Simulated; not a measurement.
# F3GeH: molecular dynamics, part 2 of 2

Purpose: to follow the molecule's vibrations and see whether its bonds hold. The start is relaxed first. Runs: 250 steps of 0.5 fs under a Nosé-Hoover thermostat at 1000 K; 250 steps of 1 fs under a Langevin thermostat, set from 700 K to 2100 K by a schedule. SMILES of the start: [F][GeH]([F])[F].

RHF/def2-SVP.

### 7 Snapshots as a file

Extended XYZ, with forces in eV/Å:

```xyz
5
time_fs=15.5 T=527 dE=0.1845
Ge   -0.024    0.026    0.047   -0.864   -0.468    0.115
H    -0.124    0.006    1.557    0.122    0.102   -0.214
F     1.521   -0.115   -0.597    0.609    0.563   -0.102
F    -0.781    1.469   -0.527    0.490   -1.192    0.047
F    -0.641   -1.455   -0.575   -0.356    0.995    0.155
5
time_fs=31.0 T=31 dE=0.3791
Ge   -0.060    0.037    0.033    2.565   -0.968    1.147
H    -0.063    0.134    1.550   -0.076   -0.215   -0.290
F     1.527   -0.163   -0.615   -0.556    0.937    0.354
F    -0.739    1.474   -0.478   -0.584    0.433   -0.940
F    -0.551   -1.459   -0.552   -1.350   -0.187   -0.270
5
time_fs=47.0 T=478 dE=0.2124
Ge   -0.036    0.021    0.043   -0.558   -0.131    0.640
H    -0.120   -0.023    1.552    0.049    0.164   -0.182
F     1.500   -0.101   -0.603    1.035    0.526   -0.263
F    -0.742    1.484   -0.520    0.202   -1.032   -0.042
F    -0.613   -1.464   -0.558   -0.729    0.473   -0.153
5
time_fs=62.5 T=986 dE=0.0443
Ge   -0.013   -0.003    0.065   -0.028   -0.339   -0.756
H    -0.091    0.025    1.563    0.125   -0.089    0.043
F     1.557    0.028   -0.606   -0.404   -0.135    0.345
F    -0.736    1.396   -0.582   -0.070   -0.390    0.037
F    -0.764   -1.415   -0.580    0.377    0.953    0.332
5
time_fs=78.0 T=771 dE=0.1689
Ge    0.013   -0.035    0.074    1.297    0.733   -0.203
H     0.129   -0.054    1.558   -0.174   -0.065    0.305
F     1.589    0.148   -0.578   -0.477   -0.632    0.158
F    -0.745    1.267   -0.647   -0.601    1.033   -0.032
F    -0.898   -1.277   -0.576   -0.044   -1.069   -0.228
5
time_fs=94.0 T=145 dE=0.4373
Ge    0.061   -0.052    0.079   -3.066    0.689   -1.205
H     0.064   -0.230    1.555    0.105    0.168    0.335
F     1.589    0.206   -0.533    0.996   -0.486   -0.428
F    -0.804    1.224   -0.704    0.701   -0.014    1.014
F    -1.020   -1.220   -0.582    1.265   -0.356    0.284
5
time_fs=109.5 T=370 dE=0.3652
Ge    0.040   -0.045    0.059    0.590    0.436   -0.247
H     0.111   -0.064    1.556   -0.035   -0.115    0.080
F     1.660    0.196   -0.522   -1.301   -0.795    0.163
F    -0.806    1.208   -0.659   -0.141    1.243   -0.065
F    -1.011   -1.228   -0.563    0.888   -0.769    0.069
5
time_fs=125.0 T=1210 dE=0.0989
Ge    0.020   -0.021    0.032   -0.347    0.605    1.084
H     0.083   -0.040    1.546   -0.141    0.006   -0.203
F     1.618    0.093   -0.506    0.018   -0.299   -0.513
F    -0.809    1.317   -0.600    0.157    0.022   -0.030
F    -0.888   -1.326   -0.535    0.313   -0.334   -0.338
```

On run 1: Against a set 1000 K the second half averages 591 K with a spread of 323 K; 52 meV/atom has gone into potential energy, and a thermostat that acts over some 100 fs has not made it up in 125 fs. The conserved energy strays from its start by at most 0.03 meV/atom, under 0.1 % of the mean kinetic energy, which is good for a step of 0.5 fs. The bonds all hold.

### 8 Run 2

250 steps of 1 fs under a Langevin thermostat, set from 700 K to 2100 K by a schedule, from the relaxed start.

File input.yaml:

```yaml
crystal:
  periodic: [false, false, false]
  atoms:
    - { symbol: Ge, position_ang: [0.000236, 0.0, 0.061669] }
    - { symbol: H, position_ang: [0.000136, 0.0, 1.564355] }
    - { symbol: F, position_ang: [1.566048, 0.0, -0.584541] }
    - { symbol: F, position_ang: [-0.78241, 1.355938, -0.584841] }
    - { symbol: F, position_ang: [-0.78241, -1.355938, -0.584841] }
basis:
  gaussian: { orbitals: def2-SVP }
hamiltonian:
  xc: hf
md:
  timestep: 1.0
  n_steps: 250
  ensemble: nvt_langevin
  temperature: 700.0
  initial_velocities: maxwell_boltzmann
  seed: 138466
  friction: 0.005
  temperature_schedule:
    - { n_steps: 62, end_temperature: 700.0 }
    - { n_steps: 188, end_temperature: 2100.0 }
```

On the command line:

```bash
$ dft run input.yaml --threads 1 --pin off --max-ram 2048MiB --backend cpu --events-out ev --progress --plain --runs-dir out
```

The program printed (excerpt; [...] marks lines left out):

```text
Warning: RAYON_NUM_THREADS=1 ignored (pool sized by the plan → 1); use --threads N
[...]
Functional definition: HF
[...]
807 factors; integrals over basis functions are off by at most 3.4e-4 eV
[...]
mean field -64596.23314350 eV, -2373.8677831242 hartree, gradient 1.2e-5 eV, S^2 0.000000; 0 other end points of the search recorded, 0 dependent functions left out
[...]
reference -64596.23314350 eV, -2373.8677831242 hartree; 30, 30 occupied and 49, 49 virtual orbitals, 807 factors
md step     0: t =     0.00 fs  T =   560.0 K (target 700.0 K)  F+E_penalty+E_count = -64596.23314350 eV  E_kin = 0.361928 eV  (32 SCF iters)
[...]
md step    31: t =    31.00 fs  T =   124.3 K (target 700.0 K)  F+E_penalty+E_count = -64595.79932428 eV  E_kin = 0.080346 eV  (35 SCF iters)
[...]
md step    62: t =    62.00 fs  T =   628.0 K (target 700.0 K)  F+E_penalty+E_count = -64596.17238007 eV  E_kin = 0.405871 eV  (33 SCF iters)
[...]
md step    93: t =    93.00 fs  T =   467.5 K (target 927.1 K)  F+E_penalty+E_count = -64595.92364156 eV  E_kin = 0.302117 eV  (33 SCF iters)
[...]
md step   122: t =   122.00 fs  T =   520.0 K (target 1143.1 K)  F+E_penalty+E_count = -64595.97202933 eV  E_kin = 0.336084 eV  (34 SCF iters)
md step   123: t =   123.00 fs  T =   520.1 K (target 1150.5 K)  F+E_penalty+E_count = -64595.99171909 eV  E_kin = 0.336134 eV  (34 SCF iters)
```

### 9 More of the same log: dynamics from the start

Output, continued (excerpt; [...] marks lines left out):

```text
md step   124: t =   124.00 fs  T =   496.2 K (target 1158.0 K)  F+E_penalty+E_count = -64596.01527275 eV  E_kin = 0.320664 eV  (34 SCF iters)
[...]
md step   155: t =   155.00 fs  T =   531.2 K (target 1388.8 K)  F+E_penalty+E_count = -64595.98993948 eV  E_kin = 0.343343 eV  (35 SCF iters)
[...]
md step   186: t =   186.00 fs  T =   566.8 K (target 1619.7 K)  F+E_penalty+E_count = -64596.02770101 eV  E_kin = 0.366316 eV  (34 SCF iters)
[...]
md step   217: t =   217.00 fs  T =   608.2 K (target 1850.5 K)  F+E_penalty+E_count = -64595.84727595 eV  E_kin = 0.393060 eV  (35 SCF iters)
[...]
md step   248: t =   248.00 fs  T =  1095.9 K (target 2081.4 K)  F+E_penalty+E_count = -64595.87538138 eV  E_kin = 0.708296 eV  (33 SCF iters)
md step   249: t =   249.00 fs  T =  1126.2 K (target 2088.8 K)  F+E_penalty+E_count = -64595.79220991 eV  E_kin = 0.727837 eV  (32 SCF iters)
[...]
md step   250: t =   250.00 fs  T =  1188.5 K (target 2096.3 K)  F+E_penalty+E_count = -64595.73841091 eV  E_kin = 0.768139 eV  (52 SCF iters)
Total energy: -64595.73841091 eV, -2373.8496020369 hartree
Atom 0 at     0.158011    -0.207783    -0.147710 Å, force    -3.224621    -2.687589     3.305635 eV/Å
Atom 1 at     0.502180    -0.393746     1.432588 Å, force    -0.565058     0.731738    -1.939830 eV/Å
Atom 2 at     1.470438    -0.188740    -1.070813 Å, force     3.527096     0.699026    -2.212930 eV/Å
Atom 3 at    -0.961754     0.924406    -0.699727 Å, force     0.105655     0.527812     0.289669 eV/Å
Atom 4 at    -0.553932    -1.690282    -0.695860 Å, force     0.156929     0.729013     0.557457 eV/Å
Dipole moment:     0.215653     0.239883     0.611035 e Å
```

It took 5.2 min on 1 thread of Arm Neoverse V1, shared host; peak memory 0.15 GiB.

### 10 What the atoms did

One step in 18; energies are changes from step 0:

| time (fs) | T (K) | potential energy change (meV/atom) |
| --- | --- | --- |
| 0.0 | 560 | 0.0 |
| 18.0 | 488 | 34.4 |
| 36.0 | 334 | 68.7 |
| 54.0 | 510 | 31.5 |
| 72.0 | 519 | 33.5 |
| 90.0 | 501 | 53.7 |
| 108.0 | 360 | 55.0 |
| 126.0 | 623 | 35.6 |
| 144.0 | 508 | 47.3 |
| 162.0 | 544 | 66.5 |
| 180.0 | 479 | 49.9 |
| 198.0 | 507 | 42.1 |
| 216.0 | 667 | 75.5 |
| 234.0 | 620 | 70.1 |
| 250.0 | 1189 | 98.9 |

time (fs), T (K) and a bar:
```
      0.0        560 ###########
     11.0        327 ####
     22.0        353 #####
     33.0        196 
     43.0        436 #######
     54.0        510 #########
     65.0        657 ##############
     76.0        536 ##########
     87.0        422 #######
     98.0        281 ###
    109.0        441 #######
    120.0        469 ########
    130.0        820 ###################
    141.0        387 ######
    152.0        641 #############
    163.0        522 ##########
    174.0        340 ####
    185.0        568 ###########
    196.0        585 ############
    207.0        988 ########################
    217.0        608 ############
    228.0        598 ############
    239.0        623 #############
    250.0       1189 ##############################
```

Maxima of the velocity power spectrum (cm⁻¹, relative height; resolution about 270 cm⁻¹): 230 (92), 800 (100).

### 11 Frames from the trajectory

Positions (Å) and forces (eV/Å):

```xyz
5
time_fs=31.0 T=124 dE=0.4338
Ge   -0.020   -0.069    0.108    1.578    0.055   -0.724
H    -0.197   -0.131    1.645    0.542    0.193   -0.856
F     1.543    0.170   -0.693   -1.494   -1.239    1.557
F    -0.618    1.306   -0.642   -1.140    0.548    0.082
F    -0.851   -1.445   -0.476    0.515    0.443   -0.059
5
time_fs=62.0 T=628 dE=0.0608
Ge    0.029   -0.073    0.141    1.502    1.295   -0.736
H     0.138    0.124    1.616   -0.145   -0.184    0.235
F     1.586   -0.152   -0.586   -0.631    0.004    0.441
F    -0.705    1.269   -0.606   -0.061   -0.213    0.175
F    -0.747   -1.428   -0.432   -0.666   -0.902   -0.115
5
time_fs=94.0 T=445 dE=0.3111
Ge    0.135   -0.110    0.103   -1.631    1.696    0.160
H     0.261    0.168    1.547   -0.036   -0.191    0.680
F     1.652   -0.443   -0.496    1.147    0.281   -0.789
F    -0.832    1.190   -0.517    1.203   -0.497    0.050
F    -0.759   -1.372   -0.503   -0.682   -1.288   -0.101
5
time_fs=125.0 T=524 dE=0.1966
Ge    0.175   -0.206    0.086   -2.319   -2.465    0.642
H     0.235   -0.384    1.597    0.082    0.409   -0.356
F     1.655   -0.430   -0.626    1.235    0.269   -0.664
F    -0.688    1.102   -0.495    0.137    1.040   -0.153
F    -0.819   -1.482   -0.566    0.865    0.747    0.530
5
time_fs=156.0 T=513 dE=0.2647
Ge    0.179   -0.329    0.048    0.784   -2.414    0.130
H     0.074   -0.394    1.550    0.521   -0.029   -0.069
F     1.701   -0.261   -0.761   -0.744   -0.671    0.787
F    -0.441    1.064   -0.529   -1.433    2.392   -0.913
F    -0.807   -1.627   -0.530    0.873    0.723    0.065
5
time_fs=188.0 T=446 dE=0.2183
Ge    0.151   -0.370   -0.075    1.211    1.823   -1.411
H     0.228   -0.165    1.359    0.204   -0.413    1.350
F     1.711   -0.343   -0.842   -1.340   -0.554    0.553
F    -0.506    1.120   -0.618   -0.143   -0.725   -0.230
F    -0.791   -1.673   -0.571    0.067   -0.131   -0.263
5
time_fs=219.0 T=715 dE=0.3662
Ge    0.121   -0.307   -0.137   -0.421    2.106   -0.759
H     0.512   -0.404    1.286   -0.326    0.316    0.698
F     1.585   -0.434   -0.982    0.100    0.724   -0.349
F    -0.869    1.121   -0.594    1.770   -2.448    0.690
F    -0.598   -1.698   -0.703   -1.123   -0.697   -0.280
5
time_fs=250.0 T=1189 dE=0.4947
Ge    0.158   -0.208   -0.148   -3.225   -2.688    3.306
H     0.502   -0.394    1.433   -0.565    0.732   -1.940
F     1.470   -0.189   -1.071    3.527    0.699   -2.213
F    -0.962    0.924   -0.700    0.106    0.528    0.290
F    -0.554   -1.690   -0.696    0.157    0.729    0.557
```

Reading of run 2. Under a schedule from 700 to 2100 K over 250 fs, the atoms average 781 K over the last tenth of the run. Such a rate, of order 10^16 K/s, is far beyond any furnace or quench, and the atoms lag the set-point. No bond forms or breaks.

### 12 Results

This closing draws on all 2 parts.

| quantity | value |
| --- | --- |
| relaxation of the start | 2 moves, 0.079 eV lower |
| run 1: length | 250 steps of 0.5 fs |
| run 1: temperature, first and last step | 1000 and 1210 K |
| run 1: temperature, second half | mean 591 K, from 117 to 1210 K |
| run 1: potential energy, second half | +52 meV/atom from this run's first step |
| run 1: largest change of the conserved energy | 0.03 meV/atom |
| run 1: bonds formed or broken | 0 |
| run 2: length | 250 steps of 1 fs |
| run 2: temperature, first and last step | 560 and 1189 K |
| run 2: temperature, second half | mean 644 K, from 340 to 1206 K |
| run 2: potential energy, second half | +54 meV/atom from this run's first step |
| run 2: bonds formed or broken | 0 |

In words: Mean temperatures of the second halves: 591 K, 644 K. No bond formed or broke in any run. 250 fs on 5 atoms is far too short and small for converged averages. The nuclei move classically, without zero-point motion, which matters most for hydrogen.
